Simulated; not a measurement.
# In2Se2F: the cost of one run

Method: DFT PBE+D3(BJ), scalar-relativistic, plane waves, PAW.

A COD entry behind a cell of this session may itself be a prediction, so a difference from it is no test against experiment.

12 further runs of the same task are left out: 1 that didn't finish, 11 set aside as unsound or not needed. Runs told in other sessions of the task aren't counted.

## (1) Starting point

Symmetry: P3m1, No. 156, trigonal system. Conventional cell: a = 4.027 Å, b = 4.027 Å, c = 20.885 Å, α = 90.00°, β = 90.00°, γ = 120.00°. Se (site symmetry 3m) has 3 In at 2.66 Å in its first shell of neighbours. Around In (site symmetry 3m) lie 3 Se at 2.66 Å and 1 In at 2.79 Å. Around Se (site symmetry 3m) lie 1 F at 1.78 Å and 3 In at 2.66 Å. F (site symmetry 3m) has 1 Se at 1.78 Å in its first shell of neighbours.

Coordinates:

```cif
data_structure
_symmetry_space_group_name_H-M 'P 1'
_symmetry_Int_Tables_number 1
_cell_length_a 4.0266
_cell_length_b 4.0266
_cell_length_c 20.8854
_cell_angle_alpha 90.000
_cell_angle_beta 90.000
_cell_angle_gamma 120.000
_cell_volume 293.26
loop_
_atom_site_label
_atom_site_type_symbol
_atom_site_fract_x
_atom_site_fract_y
_atom_site_fract_z
_atom_site_occupancy
Se1 Se 0.00000 0.00000 0.19152 1
In1 In 0.66667 0.33333 0.25355 1
In2 In 0.66667 0.33333 0.38735 1
Se2 Se 0.00000 0.00000 0.44937 1
F1 F 0.00000 0.00000 0.53460 1
```

This is the geometry of the first run shown, built on a cell relaxed beforehand with the same method.

## (2) Plan of the line

Atoms count from 1 in the order of the input.

F is moved over the surface cell; relaxed at each place: the height of the adsorbate's atoms; substrate rigid; the origin of the map has the adsorbate above Se4.

- position of F5 along the first surface vector, from above Se4: 9 values from 0.000 to 0.889, periodic
- position of F5 along the second surface vector, from above Se4: 9 values from 0.000 to 0.889, periodic

Relaxed at each point: the height of the adsorbate's atoms; substrate rigid. Points are written as (first, second).

The two vectors of the plane (Å): (4.027, 0.000, 0.000); (-2.013, 3.487, 0.000).

## (3) Point (0/9, 0/9) of the map's two axes

input.yaml

```yaml
crystal:
  lattice:
    - [4.026610362, 0.0, 0.0]
    - [-2.013305181, 3.4871468647, 0.0]
    - [0.0, 0.0, 20.8853552688]
  atoms:
    - { symbol: Se, position: [0.0, 0.0, 0.19152176] }
    - { symbol: In, position: [0.6666666667, 0.3333333333, 0.253547945] }
    - { symbol: In, position: [0.6666666667, 0.3333333333, 0.3873488644] }
    - { symbol: Se, position: [0.0, 0.0, 0.4493749399] }
    - { symbol: F, position: [0.0, 0.0, 0.5346021231], spin: 1.0 }
basis:
  ecutwfc: 420
kpoints:
  mp_grid: { grid: [9, 9, 1] }
hamiltonian:
  xc: pbe
  pseudopotentials: { kind: paw, paw: { folder: soft_1 } }
  dispersion: d3bj
scf:
  occupations: { method: gaussian, width: 0.05 }
output:
  forces: true
  eigenvalues: true
  populations: true
magnetization:
  spin_polarized: true
relax:
  adjacent_minimum: "off"
  f_tol: 0.025
  max_steps: 16
  constraints: [{ sites: [0, 1, 2, 3] }, { sites: [4], fix: xy }]
efield:
  axis: 3
  dipole_correction: true
  ramp_width: 0.04
```

The run is started by

```
dft run input.yaml --threads 2 --pin off --max-ram 6144MiB --backend cpu --events-out ev --progress --plain --runs-dir out
```

Q: Estimate wall time and peak memory on 2 threads of Arm Neoverse V2, shared host.

About 78 s, with a peak of 0.64 GiB.
